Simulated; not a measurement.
# Zr4Sc3: a trial structure relaxed, part 3 of 4

Where does this trial cell of Zr4Sc3 go when cell and atoms are let free?

DFT PBE, scalar-relativistic, plane waves, PAW. Earlier steps stand in the parts before.

## Step 5: Full relaxation

The end of the coarse run is made exact in the group found at a tolerance of 0.06 Å and reduced to its primitive cell.

Input file input.yaml:

```yaml
crystal:
  lattice:
    - [5.6632200011, 0.0, 0.0]
    - [0.0, 5.6632200011, 0.0]
    - [0.0, 0.0, 5.6632200011]
  atoms:
    - { symbol: Zr, position: [0.5, 0.5, 0.5] }
    - { symbol: Zr, position: [0.5, 0.0, 0.0] }
    - { symbol: Zr, position: [0.0, 0.5, 0.0] }
    - { symbol: Zr, position: [0.0, 0.0, 0.5] }
    - { symbol: Sc, position: [0.5, 0.5, 0.0] }
    - { symbol: Sc, position: [0.0, 0.5, 0.5] }
    - { symbol: Sc, position: [0.5, 0.0, 0.5] }
basis:
  ecutwfc: 420
kpoints:
  mp_grid: { grid: [8, 8, 8] }
hamiltonian:
  xc: pbe
scf:
  occupations: { method: gaussian, width: 0.1 }
output:
  forces: true
  stress: true
  eigenvalues: true
  write_density: true
  write_potential: true
  elf: true
  volumetric_format: npy
relax:
  adjacent_minimum: "off"
  f_tol: 0.01
  max_steps: 80
  cell: { stress_tol: 0.05 }
```

Started as:

```console
> dft run input.yaml --threads 1 --pin off --max-ram 2048MiB --backend cpu --events-out ev --progress --plain --runs-dir out
```

Output:

```text
Warning: RAYON_NUM_THREADS=1 ignored (pool sized by the plan → 1); use --threads N
Engine: dft, aarch64-unknown-linux-gnu
Pseudopotentials: kind: paw
Pseudopotential: Zr, paw, valence charge 12, recommended cutoff 420 eV (normal), Zr.paw
Pseudopotential: Sc, paw, valence charge 11, recommended cutoff 420 eV (normal), Sc.paw
Functional definition: PBE
  parameter kappa = 0.804
  parameter beta = 0.06672455060314922
  exchange = pbe_x(kappa = kappa, mu = beta*pi^2/3)
  correlation = pbe_c(beta = beta)
Crystal: 7 atoms, lattice volume = 181.631 Å³
Basis set: ecut = 420 eV, 3575 PW (Γ), exchange–correlation on 80×80×80 points (8 copies of the dense FFT grid, shifted against one another)
Bands: 49, of which v1, the nominal top of the filled ones, is band 41 counted from 1 (40 counted from 0)
Symmetry: 48 space group operations
Space group: Pm-3m (ITA 221), of the structure as read, at distance tolerance 5.7e-5 Å
k-points: 35 of 512
Non-local potential: Zr, projectors of the file, l = 0: 3, l = 1: 2, l = 2: 2, l = 3: 2
Non-local potential: Sc, projectors of the file, l = 0: 3, l = 1: 2, l = 2: 3, l = 3: 1
PAW form: soft (Blöchl's): semilocal exchange-correlation on the pseudo side does not see the compensation charge
PAW one-centre angular grid: Zr, 590 points (default); XC on 64 Gauss nodes
PAW one-centre angular grid: Sc, 590 points (default); XC on 64 Gauss nodes
Initial density: superposition of atomic densities (neutral atoms: chi_scale 0, normalization atom), corrected by the library's trained network
Initial wavefunctions: pseudopotential atomic-orbital guess
Functional: x = pbe(κ = 0.804, μ = 0.2195149727645171), c = pbe(β = 0.06672455060314922)
SCF iter   1: F=—  HF=-23135.526993 eV  |F-HF|=—  |Δ(HF+E_count)|=         —  Δρ=5.79e-3  dr2=7.03e-2  ethr=1.77e-3  ⟨swp⟩=6.0  Hψ=6918  notcnv=0
preconditioner: auto → Kerker (q_TF=auto, 2.385 Å⁻¹)  [metal: Δε(μ)=0.009 eV  Ē_g=2.066 eV  σ=0.100 eV  W_gap=0.05  n_scr=32 (ndim 8)  ℏωp=13.8 eV  f_vac=0.000  D(μ)=13.46/eV (n_scr^D=146)]
SCF iter   2: F=—  HF=-23135.514757 eV  |F-HF|=—  |Δ(HF+E_count)|=   1.22e-2  Δρ=2.93e-3  dr2=1.82e-2  ethr=8.68e-5  ⟨swp⟩=1.9  Hψ=2291  notcnv=0  defer=1
SCF iter   3: F=—  HF=-23135.511138 eV  |F-HF|=—  |Δ(HF+E_count)|=   3.62e-3  Δρ=5.73e-4  dr2=7.59e-4  ethr=2.24e-5  ⟨swp⟩=2.0  Hψ=2084  notcnv=0  defer=1
SCF iter   4: F=—  HF=-23135.511027 eV  |F-HF|=—  |Δ(HF+E_count)|=   1.12e-4  Δρ=1.44e-4  dr2=8.87e-5  ethr=9.37e-7  ⟨swp⟩=2.2  Hψ=2641  notcnv=0  defer=2
SCF iter   5: F=—  HF=-23135.510784 eV  |F-HF|=—  |Δ(HF+E_count)|=   2.42e-4  Δρ=4.89e-5  dr2=1.07e-5  ethr=1.09e-7  ⟨swp⟩=2.1  Hψ=2646  notcnv=0  defer=3
SCF iter   6: F=—  HF=-23135.510782 eV  |F-HF|=—  |Δ(HF+E_count)|=   1.81e-6  Δρ=1.60e-5  dr2=1.01e-6  ethr=1.33e-8  ⟨swp⟩=2.0  Hψ=2376  notcnv=0  defer=4
SCF iter   7: F=-23135.510782 eV  HF=-23135.510782 eV  |F-HF|=2.23e-9  |Δ(HF+E_count)|=   3.74e-8  Δρ=4.98e-6  dr2=5.77e-8  ethr=1.23e-10  ⟨swp⟩=10.5  Hψ=11452  notcnv=0
SCF 1 converged in 7 iterations: F = -23135.510782 eV  dr2 = 5.77e-8
relax step   1: F+E_penalty+E_count = -23135.51078239 eV  Δ(F+E_penalty+E_count) = +0.000e0 eV  max|allowed force component| = 4.365e-29 eV/Å  Δτ_max = 0.0000 Å  P = -0.104 GPa  Ω = 181.631 Å³  (7 SCF iters, dr2 threshold 1.00e-7 eV, accepted)
Crystal: 7 atoms, lattice volume = 181.051 Å³
Initial density: handed on by an earlier stage of this run
Initial wavefunctions: those handed on with the density
iter 1 solved again at ethr=6.93e-7 eV; its pass at ethr=3.10e-3 eV (dr2=5.61e-4 eV) is discarded
SCF iter   1: F=—  HF=-23135.511221 eV  |F-HF|=—  |Δ(HF+E_count)|=         —  Δρ=2.60e-4  dr2=5.43e-4  ethr=6.93e-7  ⟨swp⟩=2.7  Hψ=7434  notcnv=0
preconditioner: auto → Kerker (q_TF=auto, 2.386 Å⁻¹)  [metal: Δε(μ)=0.007 eV  Ē_g=2.080 eV  σ=0.100 eV  W_gap=0.04  n_scr=32 (ndim 8)  ℏωp=13.8 eV  f_vac=0.000  D(μ)=13.60/eV (n_scr^D=170)]
SCF iter   2: F=—  HF=-23135.511179 eV  |F-HF|=—  |Δ(HF+E_count)|=   4.23e-5  Δρ=9.38e-5  dr2=8.74e-5  ethr=6.71e-7  ⟨swp⟩=1.1  Hψ=1719  notcnv=0
SCF iter   3: F=—  HF=-23135.510942 eV  |F-HF|=—  |Δ(HF+E_count)|=   2.37e-4  Δρ=2.97e-5  dr2=5.98e-6  ethr=1.08e-7  ⟨swp⟩=1.4  Hψ=1739  notcnv=0
SCF iter   4: F=—  HF=-23135.510938 eV  |F-HF|=—  |Δ(HF+E_count)|=   3.33e-6  Δρ=1.33e-5  dr2=4.82e-7  ethr=7.38e-9  ⟨swp⟩=2.0  Hψ=2075  notcnv=0
SCF iter   5: F=—  HF=-23135.510938 eV  |F-HF|=—  |Δ(HF+E_count)|=   8.20e-8  Δρ=4.78e-6  dr2=7.49e-8  ethr=5.95e-10  ⟨swp⟩=2.0  Hψ=2102  notcnv=0
SCF iter   6: F=-23135.510938 eV  HF=-23135.510938 eV  |F-HF|=2.15e-9  |Δ(HF+E_count)|=   7.49e-9  Δρ=1.21e-6  dr2=5.19e-9  ethr=3.33e-11  ⟨swp⟩=7.6  Hψ=9682  notcnv=0
SCF 2 converged in 6 iterations: F = -23135.510938 eV  dr2 = 5.19e-9
relax step   2: F+E_penalty+E_count = -23135.51093838 eV  Δ(F+E_penalty+E_count) = -1.560e-4 eV  max|allowed force component| = 1.833e-29 eV/Å  Δτ_max = 0.0000 Å  P = +0.056 GPa  Ω = 181.051 Å³  energy of the carried Pulay correction = +6.896e-5 eV  (6 SCF iters, dr2 threshold 2.70e-8 eV, accepted)
Crystal: 7 atoms, lattice volume = 181.254 Å³
iter 1 solved again at ethr=8.48e-8 eV; its pass at ethr=3.10e-3 eV (dr2=6.87e-5 eV) is discarded
SCF iter   1: F=—  HF=-23135.511182 eV  |F-HF|=—  |Δ(HF+E_count)|=         —  Δρ=9.07e-5  dr2=6.65e-5  ethr=8.48e-8  ⟨swp⟩=2.6  Hψ=7427  notcnv=0
preconditioner: auto → Kerker (q_TF=auto, 2.386 Å⁻¹)  [metal: Δε(μ)=0.007 eV  Ē_g=2.078 eV  σ=0.100 eV  W_gap=0.04  n_scr=32 (ndim 8)  ℏωp=13.8 eV  f_vac=0.000  D(μ)=13.63/eV (n_scr^D=170)]
SCF iter   2: F=—  HF=-23135.510953 eV  |F-HF|=—  |Δ(HF+E_count)|=   2.29e-4  Δρ=3.28e-5  dr2=1.07e-5  ethr=8.21e-8  ⟨swp⟩=1.1  Hψ=1720  notcnv=0
SCF iter   3: F=—  HF=-23135.510951 eV  |F-HF|=—  |Δ(HF+E_count)|=   2.19e-6  Δρ=1.05e-5  dr2=7.41e-7  ethr=1.32e-8  ⟨swp⟩=1.4  Hψ=1738  notcnv=0
SCF iter   4: F=—  HF=-23135.510950 eV  |F-HF|=—  |Δ(HF+E_count)|=   1.12e-6  Δρ=4.72e-6  dr2=6.05e-8  ethr=9.15e-10  ⟨swp⟩=2.0  Hψ=2073  notcnv=0
SCF iter   5: F=—  HF=-23135.510950 eV  |F-HF|=—  |Δ(HF+E_count)|=   1.02e-8  Δρ=1.69e-6  dr2=9.49e-9  ethr=7.46e-11  ⟨swp⟩=2.0  Hψ=2103  notcnv=0
SCF iter   6: F=-23135.510950 eV  HF=-23135.510950 eV  |F-HF|=2.80e-10  |Δ(HF+E_count)|=  9.06e-10  Δρ=4.32e-7  dr2=6.65e-10  ethr=9.72e-12  ⟨swp⟩=6.8  Hψ=8467  notcnv=0
SCF 3 converged in 6 iterations: F = -23135.510950 eV  dr2 = 6.65e-10
relax step   3: F+E_penalty+E_count = -23135.51094968 eV  Δ(F+E_penalty+E_count) = -1.130e-5 eV  max|allowed force component| = 5.950e-29 eV/Å  Δτ_max = 0.0000 Å  P = -0.000 GPa  Ω = 181.254 Å³  energy of the carried Pulay correction = +4.480e-5 eV  (6 SCF iters, dr2 threshold 7.87e-9 eV, accepted)
Initial wavefunctions: pseudopotential atomic-orbital guess (no wavefunctions were taken with the density)
iter 1 solved again at ethr=5.08e-7 eV; its pass at ethr=3.10e-3 eV (dr2=4.11e-4 eV) is discarded
SCF iter   1: F=—  HF=-23135.511130 eV  |F-HF|=—  |Δ(HF+E_count)|=         —  Δρ=2.85e-6  dr2=5.12e-9  ethr=5.08e-7  ⟨swp⟩=3.7  Hψ=11039  notcnv=0
eigensolver tolerance schedule: the retry pair's looser diagonalisation over-reported the residual by 80299.92 of it (diagonalisation noise at an unbounded share of the residual, at the tolerance the schedule requests for it); recorded, not acted on — ethr = c·dr2/N_el stays at c = 1.0e-1
preconditioner: auto → Kerker (q_TF=auto, 2.386 Å⁻¹)  [metal: Δε(μ)=0.007 eV  Ē_g=2.079 eV  σ=0.100 eV  W_gap=0.04  n_scr=32 (ndim 8)  ℏωp=13.8 eV  f_vac=0.000  D(μ)=13.62/eV (n_scr^D=170)]
SCF iter   2: F=—  HF=-23135.510900 eV  |F-HF|=—  |Δ(HF+E_count)|=   2.30e-4  Δρ=1.84e-6  dr2=1.79e-9  ethr=6.32e-12  ⟨swp⟩=3.9  Hψ=4969  notcnv=0
SCF iter   3: F=—  HF=-23135.510900 eV  |F-HF|=—  |Δ(HF+E_count)|=  5.78e-10  Δρ=1.04e-6  dr2=6.73e-10  ethr=2.21e-12  ⟨swp⟩=1.0  Hψ=1725  notcnv=0
iter 4 did not close the SCF: its close was put off for the readings that it lacked (scf_convergence_deferred on its scf_iter line)
SCF iter   4: F=-23135.510900 eV  HF=-23135.510900 eV  |F-HF|=7.28e-12  |Δ(HF+E_count)|=  2.58e-10  Δρ=1.02e-7  dr2=3.52e-11  ethr=1.00e-12  ⟨swp⟩=2.0  Hψ=2084  notcnv=0
iter 5 did not close the SCF: its close was put off for the readings that it lacked (scf_convergence_deferred on its scf_iter line)
SCF iter   5: F=-23135.510900 eV  HF=-23135.510900 eV  |F-HF|=7.28e-12  |Δ(HF+E_count)|=    0.00e0  Δρ=4.78e-8  dr2=1.14e-11  ethr=1.00e-12  ⟨swp⟩=1.0  Hψ=1715  notcnv=0
iter 6 did not close the SCF: its close was put off for the readings that it lacked (scf_convergence_deferred on its scf_iter line)
SCF iter   6: F=-23135.510900 eV  HF=-23135.510900 eV  |F-HF|=7.28e-12  |Δ(HF+E_count)|=    0.00e0  Δρ=1.36e-8  dr2=4.75e-13  ethr=1.00e-12  ⟨swp⟩=1.0  Hψ=1715  notcnv=0
iter 7 did not close the SCF: its close was put off for the readings that it lacked (scf_convergence_deferred on its scf_iter line)
SCF iter   7: F=-23135.510900 eV  HF=-23135.510900 eV  |F-HF|=7.28e-12  |Δ(HF+E_count)|=  7.28e-12  Δρ=7.48e-9  dr2=1.03e-13  ethr=1.00e-12  ⟨swp⟩=1.0  Hψ=1715  notcnv=0
SCF iter   8: F=-23135.510900 eV  HF=-23135.510900 eV  |F-HF|=3.64e-12  |Δ(HF+E_count)|=  3.64e-12  Δρ=2.83e-9  dr2=1.12e-14  ethr=1.00e-12  ⟨swp⟩=3.2  Hψ=5193  notcnv=0
SCF 4 converged in 8 iterations: F = -23135.510900 eV  dr2 = 1.12e-14
relax step   4: F+E_penalty+E_count = -23135.51089972 eV  Δ(F+E_penalty+E_count) = +4.996e-5 eV  max|allowed force component| = 1.142e-28 eV/Å  Δτ_max = 0.0000 Å  P = -0.000 GPa  Ω = 181.254 Å³  stress off target by 1.08e-4 GPa  SCF on the basis re-selected at this cell (its energy is not comparable with the rows above)  (8 SCF iters)
basis re-selected at this cell: Δ(F+E_penalty+E_count) = +4.996e-5 eV, ΔP = +0.000 GPa vs the last step (what re-selecting the basis moved, of the pressure what is left beyond the Pulay correction that the steps carried, after the strain that the cell walked since its last selection, with what the two solves' SCF thresholds leave and, on support functions, any second-order correction that the steps lacked; it is no measure of the basis error at this ecutwfc). This SCF's stress stands 1.08e-4 GPa from its target on what of the cell is left free (relax.cell.stress_tol is 5.00e-2 GPa) and its largest allowed force component is 1.14e-28 eV/Å (relax.f_tol is 1.00e-2 eV/Å): within both
SCF converged after 8 iterations
Free energy (F): -23135.510900 eV
Harris-Foulkes:  -23135.510900 eV  (|F-HF|=3.64e-12)
Internal energy: -23135.442784 eV  (E = F + TS)
E sigma→0 (E₀):  -23135.476842 eV
Entropy (-TS):   -0.068116 eV (-9.731 meV/atom)
Fermi energy:    10.557019 eV
--- Per-component energies (eV) ---
  E_band       = -1003.444823
  E_kinetic    = 2117.406240
  E_local      = -5895.287409  (includes V_loc(G=0)·N_el)
  E_nonlocal   = 585.947032
  E_hartree    = 2005.930059
  E_xc         = -954.995826
  E_vxc        = -1145.317873  (∫ρ·V_xc dr)
  E_paw        = -14688.349614  (= ΣΔE_a)
  E_vpaw       = -678.053076  (= ΣTr[D̂ρ^β])
  E_aug_tail   = 0.000138  (compensation charges beyond the density's cutoff)
  E_ewald      = -6306.093403
  E_smearing   = -0.068116  (= −TS)
  E_closure    = -0.000000  (closes the sum)
  Σ components = -23135.510900   (vs F -23135.510900, Δ=0.00e0)
--- Forces (eV/Å), atoms counted from 1 ---
  atom   1  Zr     0.00000000     0.00000000     0.00000000
  atom   2  Zr     0.00000000    -0.00000000     0.00000000
  atom   3  Zr     0.00000000    -0.00000000     0.00000000
  atom   4  Zr     0.00000000     0.00000000     0.00000000
  atom   5  Sc     0.00000000     0.00000000     0.00000000
  atom   6  Sc     0.00000000    -0.00000000    -0.00000000
  atom   7  Sc     0.00000000    -0.00000000     0.00000000
  max |Σ_I F_I| component: 1.41e-28 eV/Å
--- Stress (GPa, compression-positive) ---
       -0.000108      -0.000000       0.000000
        0.000000      -0.000108      -0.000000
        0.000000      -0.000000      -0.000108
  P = ⅓ Tr σ = -0.0001 GPa (-0.001 kbar)
--- Band table (eV; the first three rows and the last of 35) ---
  k-point 0: bands = ["-38.5377", "-38.4908", "-38.4908", "-38.1769", "-38.1381", "-38.1381", "-37.9310", "-17.3067", "-17.3067", "-17.3067", "-17.2149", "-17.2149", "-17.2149", "-17.0999", "-17.0999", "-17.0999", "-16.5881", "-16.5881", "-16.5881", "-16.1292", "-16.1292", "-16.1292", "-16.1182", "-16.1182", "-16.1182", "-15.8454", "-15.8454", "-15.8454", "5.6958", "8.1730", "8.1730", "8.1730", "8.7368", "8.7368", "9.2011", "9.5889", "9.5889", "9.9224", "9.9224", "9.9224", "10.1694", "10.5109", "10.5109", "10.8353", "10.9780", "10.9780", "10.9780", "13.1949", "13.1949"]
  k-point 1: bands = ["-38.5350", "-38.4918", "-38.4889", "-38.1765", "-38.1402", "-38.1374", "-37.9341", "-17.3024", "-17.3024", "-17.2719", "-17.2154", "-17.2154", "-17.1806", "-17.1027", "-17.1027", "-17.0727", "-16.5890", "-16.5890", "-16.5879", "-16.1681", "-16.1573", "-16.1286", "-16.1286", "-16.1184", "-16.1184", "-15.8786", "-15.8463", "-15.8463", "5.7920", "8.2106", "8.2489", "8.2489", "8.6304", "8.8435", "9.2278", "9.6104", "9.6705", "9.8520", "9.9886", "9.9886", "10.2055", "10.4912", "10.5663", "10.7481", "10.8152", "10.8152", "11.1214", "13.1501", "13.1501"]
  k-point 2: bands = ["-38.5278", "-38.4948", "-38.4843", "-38.1767", "-38.1453", "-38.1344", "-37.9421", "-17.2908", "-17.2908", "-17.2176", "-17.2176", "-17.1747", "-17.1096", "-17.1096", "-17.0847", "-17.0016", "-16.5913", "-16.5913", "-16.5868", "-16.2735", "-16.2647", "-16.1271", "-16.1271", "-16.1190", "-16.1190", "-15.9664", "-15.8485", "-15.8485", "6.0684", "8.2340", "8.3147", "8.4704", "8.4704", "9.1144", "9.4174", "9.6635", "9.6710", "9.9076", "10.1045", "10.1045", "10.2255", "10.5096", "10.5096", "10.5665", "10.6116", "10.8088", "11.2970", "12.5944", "12.5944"]
  k-point 34: bands = ["-38.4801", "-38.4801", "-38.4801", "-38.1550", "-38.1550", "-38.1550", "-38.0093", "-16.9470", "-16.9154", "-16.9154", "-16.8867", "-16.8867", "-16.8867", "-16.8652", "-16.8652", "-16.8652", "-16.6561", "-16.5740", "-16.5740", "-16.5245", "-16.5245", "-16.5245", "-16.4746", "-16.4746", "-16.4746", "-16.1294", "-16.1294", "-16.1294", "8.2694", "8.4839", "8.4839", "8.4839", "9.3887", "9.3887", "9.3887", "9.5475", "11.0010", "11.0010", "11.0359", "11.0359", "11.0359", "11.2083", "11.2083", "11.2083", "12.0504", "12.0504", "12.0504", "12.4945", "12.4945"]
--- Relaxed structure (3 steps of the walk, 3 accepted, 1 SCFs on fresh bases) ---
  F+E_penalty+E_count = -23135.51089972 eV   max|allowed force component| = 1.142e-28 eV/Å   (the final SCF, on the basis selected at the relaxed cell)
  cell:  # Å, volume = 181.2542 Å³
    - [5.659299523577402, -4.81482486096809e-34, 5.456801509097168e-34]
    - [-5.135813185032629e-34, 5.659299523577402, 0.0]
    - [5.456801509097168e-34, 0.0, 5.659299523577402]
  atoms:
    - { symbol: Zr, position: [0.49999999999999994, 0.49999999999999994, 0.49999999999999994] }
    - { symbol: Zr, position: [0.49999999999999994, -1.2555579502129098e-46, -2.724081792525966e-47] }
    - { symbol: Zr, position: [-9.107606115521762e-46, 0.49999999999999994, -3.240265613778149e-47] }
    - { symbol: Zr, position: [-8.740902797297113e-46, -5.210199822154637e-47, 0.49999999999999994] }
    - { symbol: Sc, position: [0.49999999999999994, 0.49999999999999994, -2.724081792525966e-47] }
    - { symbol: Sc, position: [2.027131666722325e-46, 0.49999999999999994, 0.49999999999999994] }
    - { symbol: Sc, position: [0.49999999999999994, 3.295518887543677e-47, 0.49999999999999994] }
```

It took 77 s on 1 thread of Arm Neoverse V2, shared host; peak memory 0.56 GiB.

Step by step:

| step | E - E(step 1) (eV/cell) | largest force component (eV/Å) | pressure (GPa) | volume (Å³) |
| --- | --- | --- | --- | --- |
| 1 | 0.0000 | 0.0000 | -0.10 | 181.63 |
| 2 | -0.0002 | 0.0000 | 0.06 | 181.05 |
| 3 | -0.0002 | 0.0000 | 0.00 | 181.25 |
| 4 | -0.0001 | 0.0000 | 0.00 | 181.25 |

Step 1 is the start. Step 4 repeats the geometry before it on a plane-wave basis chosen anew for that cell, so its energy need not be comparable with the rows above.

|  | before | after | change |
| --- | --- | --- | --- |
| a (Å) | 5.663 | 5.659 | -0.1 % |
| b (Å) | 5.663 | 5.659 | -0.1 % |
| c (Å) | 5.663 | 5.659 | -0.1 % |
| volume (Å³/atom) | 25.95 | 25.89 | -0.2 % |
| shortest distance (Å) | 2.832 | 2.830 | -0.1 % |
| space group (0.01 Å) | Pm-3m | Pm-3m | same |

The run keeps the 48 symmetry operations of the start, so it could not have lowered the symmetry.

Density in a lattice plane of the grid's cell (edges 5.66 and 5.66 Å, at 0.500 of the third edge), which holds Zr and Sc.

Ten even steps from ' ' (0.13 e/Å³) to '@' (7.46 e/Å³):
```
++++==::          ..==##%%##==..          ::==++
==--::..            ..--==--..            ..::--
....                    ..                    ..
                                                
                                                
                                                
..                    ......                    
==--::            ..::--==--::..            ::--
@@##==..          ::==++++++==::          ..==##
@@@@**::        ..::++++==++++::..        ::**@@
@@##==..          ::==++++++==::          ..==##
==--::            ..::--==--::..            ::--
..                    ......                    
                                                
                                                
                                                
....                    ..                    ..
==--::..            ..--==--..            ..::--
++++==::          ..==##%%##==..          ::==++
--====::..        ::**@@@@@@**::        ..::====
```
Columns run along the first of these edges and rows up along the second, over one cell in 24 and 20 even steps from the bottom left corner. Atoms in the plane (fractional): Zr at (0.50, 0.50), Zr at (1.00, 1.00), Sc at (0.50, 1.00), Sc at (0.00, 0.50).

ELF in the same plane.

Values, 12 rows by 12 columns:
```
0.72 0.74 0.32 0.23 0.18 0.68 0.67 0.68 0.18 0.23 0.32 0.74
0.55 0.32 0.17 0.36 0.19 0.15 0.28 0.15 0.19 0.36 0.17 0.32
0.23 0.23 0.36 0.54 0.37 0.21 0.20 0.21 0.37 0.54 0.36 0.23
0.34 0.18 0.19 0.37 0.18 0.33 0.54 0.33 0.18 0.37 0.19 0.18
0.69 0.68 0.15 0.21 0.33 0.78 0.76 0.78 0.33 0.21 0.15 0.68
0.08 0.67 0.28 0.20 0.54 0.76 0.14 0.76 0.54 0.20 0.28 0.67
0.69 0.68 0.15 0.21 0.33 0.78 0.76 0.78 0.33 0.21 0.15 0.68
0.34 0.18 0.19 0.37 0.18 0.33 0.54 0.33 0.18 0.37 0.19 0.18
0.23 0.23 0.36 0.54 0.37 0.21 0.20 0.21 0.37 0.54 0.36 0.23
0.55 0.32 0.17 0.36 0.19 0.15 0.28 0.15 0.19 0.36 0.17 0.32
0.72 0.74 0.32 0.23 0.18 0.68 0.67 0.68 0.18 0.23 0.32 0.74
0.04 0.72 0.55 0.23 0.34 0.69 0.08 0.69 0.34 0.23 0.55 0.72
```
Columns run along the first of these edges and rows up along the second, over one cell in 12 and 12 even steps from the bottom left corner. Atoms in the plane (fractional): Zr at (0.50, 0.50), Zr at (1.00, 1.00), Sc at (0.50, 1.00), Sc at (0.00, 0.50).

Both are smooth fields of the valence electrons: close to the nuclei they are not physical.

Outside the cores ELF peaks at 0.62 between the atoms, 2.3 Å from Sc.

(Part 3 of 4 ends here.)
